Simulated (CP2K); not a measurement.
# CH3BBr (SMILES C[B]Br) at PM6

What is the vertical doublet–quartet gap of CH3BBr at PM6? Input form: an ASE script.

The calculation is run with CP2K 2026.2.

2 further runs of the same task are left out: 2 set aside as unsound or not needed.

## Step 1: The system as given

The species is CH3BBr (6 atoms), meant as a doublet with charge 0. SMILES: `C[B]Br`. The coordinates come from a PBE0-D4/def2-TZVP relaxation.

Bond lengths: C1–B2 1.542 Å, B2–Br3 1.890 Å, C1–H4 1.099 Å, C1–H5 1.094 Å, C1–H6 1.092 Å. Angles: C1–B2–Br3 126.3°, B2–C1–H4 106.3°, B2–C1–H5 113.4°, B2–C1–H6 112.9°, H4–C1–H5 107.2°, H4–C1–H6 106.6°, H5–C1–H6 109.9°.

## Step 2: Energy and gradient at PM6

run.py

```python
import numpy as np
from ase import Atoms
from ase.calculators.cp2k import CP2K

atoms = Atoms(['C', 'B', 'Br', 'H', 'H', 'H'],
              positions=[(-0.320400, 0.337300, -0.311000),
                         (0.157600, -1.056200, 0.144200),
                         (1.616800, -1.419300, 1.288500),
                         (-1.026400, 0.687700, 0.455600),
                         (0.485000, 1.076000, -0.369800),
                         (-0.870300, 0.310400, -1.253600)])
atoms.set_cell([10.6, 10.5, 10.5])
atoms.center()
cp2k_input = """
&FORCE_EVAL
  METHOD QUICKSTEP
  &DFT
    MULTIPLICITY 2
    UKS T
    # Quickstep
    &QS
      METHOD PM6
      EPS_DEFAULT 1.0E-10
      &SE
        &COULOMB
          CUTOFF [angstrom] 50
          RC_RANGE [angstrom] 0
        &END COULOMB
        &EXCHANGE
          CUTOFF [angstrom] 50
          RC_RANGE [angstrom] 0
        &END EXCHANGE
      &END SE
    &END QS
    &POISSON
      PERIODIC NONE
      POISSON_SOLVER ANALYTIC
    &END POISSON
    &SCF
      SCF_GUESS ATOMIC
      EPS_SCF 1.0E-06
      MAX_SCF 40
      &OT
        MINIMIZER DIIS
        PRECONDITIONER FULL_ALL
      &END OT
      &OUTER_SCF
        EPS_SCF 1.0E-06
        MAX_SCF 8
      &END OUTER_SCF
    &END SCF
    # extra output
    &PRINT
      &MOMENTS
        PERIODIC F
        REFERENCE COM
        MAX_MOMENT 1
      &END MOMENTS
      &MO_CUBES
        NLUMO 5
        NHOMO -1
        WRITE_CUBE F
      &END MO_CUBES
      &HIRSHFELD OFF
      &END HIRSHFELD
    &END PRINT
  &END DFT
  &SUBSYS
  &END SUBSYS
&END FORCE_EVAL
"""
calculator = CP2K(command="cp2k.psmp -s", label="calc", inp=cp2k_input, basis_set=None, basis_set_file=None, potential_file=None, pseudo_potential=None, xc=None, cutoff=None, max_scf=None, charge=None, uks=False,
            force_eval_method=None, print_level="LOW", poisson_solver=None, stress_tensor=False)
atoms.calc = calculator
print("E / eV:", round(atoms.get_potential_energy(), 6))
forces = atoms.get_forces()
print(np.array2string(forces, precision=5, suppress_small=True))
print("largest force / (eV/A): %.4f" % np.linalg.norm(forces, axis=1).max())
```

On the command line:

```console
$ OMP_NUM_THREADS=1 python run.py
```

Output:

```text
E / eV: -446.048617
[[-0.35647  0.03316  0.04629]
 [ 0.38266  0.33424  0.14136]
 [-0.11256 -0.2184  -0.06785]
 [-0.02565  0.01589  0.02902]
 [ 0.019   -0.11002 -0.0825 ]
 [ 0.09301 -0.05487 -0.06633]]
largest force / (eV/A): 0.5274
```

calc.out (excerpt; [...] marks lines left out):

```text
CP2K| version string:                                       CP2K version 2026.2
[...]
 GLOBAL| Method name                                                        CP2K
[...]
 GLOBAL| Run type                                                   ENERGY_FORCE
[...]
 *** WARNING in qs_kind_types.F:2264 :: Information provided in the input ***
 *** file regarding BASIS for KIND <C> will be ignored!                   ***
 *** WARNING in qs_kind_types.F:2264 :: Information provided in the input ***
 *** file regarding BASIS for KIND <B> will be ignored!                   ***
 *** WARNING in qs_kind_types.F:2264 :: Information provided in the input ***
 *** file regarding BASIS for KIND <Br> will be ignored!                  ***
 *** WARNING in qs_kind_types.F:2264 :: Information provided in the input ***
 *** file regarding BASIS for KIND <H> will be ignored!                   ***
[...]
  *** SCF run converged in     4 steps ***
[...]
 SE_DIPOLE| Moment [Debye]          1.47881451      -1.45336665       1.00080519
 SE_DIPOLE| Derivative [a.u.]       0.00000000       0.00000000       0.00000000
 *** WARNING in qs_scf_post_se.F:140 :: Printing of MO cube files not ***
 *** implemented for Semi-Empirical method.                           ***
 ENERGY| Total FORCE_EVAL ( QS ) energy [hartree]            -16.391985776231692
[...]
```

It took 2.5 s on 1 thread of AMD EPYC 7R43 (Zen 3), shared host; peak memory 0.18 GiB.

## Step 3: The quartet at the same level

cp2k_ase.py

```python
import numpy as np
from ase import Atoms
from ase.calculators.cp2k import CP2K

atoms = Atoms(['C', 'B', 'Br', 'H', 'H', 'H'],
              positions=[(-0.320400, 0.337300, -0.311000),
                         (0.157600, -1.056200, 0.144200),
                         (1.616800, -1.419300, 1.288500),
                         (-1.026400, 0.687700, 0.455600),
                         (0.485000, 1.076000, -0.369800),
                         (-0.870300, 0.310400, -1.253600)])
atoms.set_cell([10.6, 10.5, 10.5])
atoms.center()
inp = """
&FORCE_EVAL
  METHOD QS
  &DFT
    MULTIPLICITY 4
    UNRESTRICTED_KOHN_SHAM T
    # Quickstep
    &QS
      METHOD PM6
      EPS_DEFAULT 1.0E-10
      &SE
        &COULOMB
          CUTOFF [angstrom] 50
          RC_RANGE [angstrom] 0
        &END COULOMB
        &EXCHANGE
          CUTOFF [angstrom] 50
          RC_RANGE [angstrom] 0
        &END EXCHANGE
      &END SE
    &END QS
    # no periodic images
    &POISSON
      PERIODIC NONE
      POISSON_SOLVER ANALYTIC
    &END POISSON
    # SCF settings
    &SCF
      SCF_GUESS ATOMIC
      EPS_SCF 1.0E-06
      MAX_SCF 100
      ADDED_MOS 2
      &DIAGONALIZATION
        ALGORITHM STANDARD
      &END DIAGONALIZATION
      &MIXING
        METHOD DIRECT_P_MIXING
        ALPHA 0.4
      &END MIXING
    &END SCF
    &PRINT
      &MOMENTS
        PERIODIC F
        REFERENCE COM
        MAX_MOMENT 1
      &END MOMENTS
      &MO ON
        ENERGIES T
        OCCUPATION_NUMBERS T
        NDIGITS 6
        &EACH
          QS_SCF 0
        &END EACH
        ADD_LAST NUMERIC
      &END MO
      &HIRSHFELD OFF
      &END HIRSHFELD
    &END PRINT
  &END DFT
  &SUBSYS
  &END SUBSYS
&END FORCE_EVAL
"""
cp2k = CP2K(command="cp2k.psmp -s", label="gas", inp=inp, basis_set=None, basis_set_file=None, potential_file=None, pseudo_potential=None, xc=None, cutoff=None, max_scf=None, charge=None, uks=False,
            force_eval_method=None, print_level="LOW", poisson_solver=None, stress_tensor=False)
atoms.calc = cp2k
print("E / eV:", round(atoms.get_potential_energy(), 6))
forces = atoms.get_forces()
print(np.array2string(forces, precision=5, suppress_small=True))
print("largest force / (eV/A): %.4f" % np.linalg.norm(forces, axis=1).max())
```

On the command line:

```console
$ OMP_NUM_THREADS=1 python cp2k_ase.py
```

Output:

```text
E / eV: -441.78434
[[-0.04388  0.46603  0.72757]
 [-0.83669  0.02483 -0.91861]
 [ 0.68288 -0.06566  0.51169]
 [-0.05459  0.01987  0.0101 ]
 [ 0.0279  -0.11331 -0.1996 ]
 [ 0.22439 -0.33176 -0.13114]]
largest force / (eV/A): 1.2428
```

gas.out (excerpt; [...] marks lines left out):

```text
CP2K| version string:                                       CP2K version 2026.2
[...]
 GLOBAL| Method name                                                        CP2K
[...]
 GLOBAL| Run type                                                   ENERGY_FORCE
[...]
 *** WARNING in qs_kind_types.F:2264 :: Information provided in the input ***
 *** file regarding BASIS for KIND <C> will be ignored!                   ***
 *** WARNING in qs_kind_types.F:2264 :: Information provided in the input ***
 *** file regarding BASIS for KIND <B> will be ignored!                   ***
 *** WARNING in qs_kind_types.F:2264 :: Information provided in the input ***
 *** file regarding BASIS for KIND <Br> will be ignored!                  ***
 *** WARNING in qs_kind_types.F:2264 :: Information provided in the input ***
 *** file regarding BASIS for KIND <H> will be ignored!                   ***
[...]
  *** SCF run converged in    56 steps ***
[...]
 SE_DIPOLE| Moment [Debye]         -2.00271520      -0.57514779      -1.70142180
 SE_DIPOLE| Derivative [a.u.]       0.00000000       0.00000000       0.00000000
 ENERGY| Total FORCE_EVAL ( QS ) energy [hartree]            -16.235276477443268
[...]
```

Run time: 1.8 s. Hardware: 1 thread of AMD EPYC 7R43 (Zen 3), shared host; peak memory 0.18 GiB.

## Step 4: Outcome

Level: PM6.

```
                                        quantity           value
                           doublet: total energy    -16.39199 Eh
                          doublet: dipole moment          2.30 D
                      doublet: heat of formation   14.4 kcal/mol
                           quartet: total energy    -16.23528 Eh
                          quartet: dipole moment          2.69 D
     quartet: HOMO energy (highest over α and β)        -6.17 eV
      quartet: LUMO energy (lowest over α and β)        -4.46 eV
                      quartet: heat of formation  112.7 kcal/mol
vertical energy of the quartet above the doublet        4.264 eV
```

In words: At this shape the quartet lies 4.26 eV (98 kcal/mol) above the doublet.
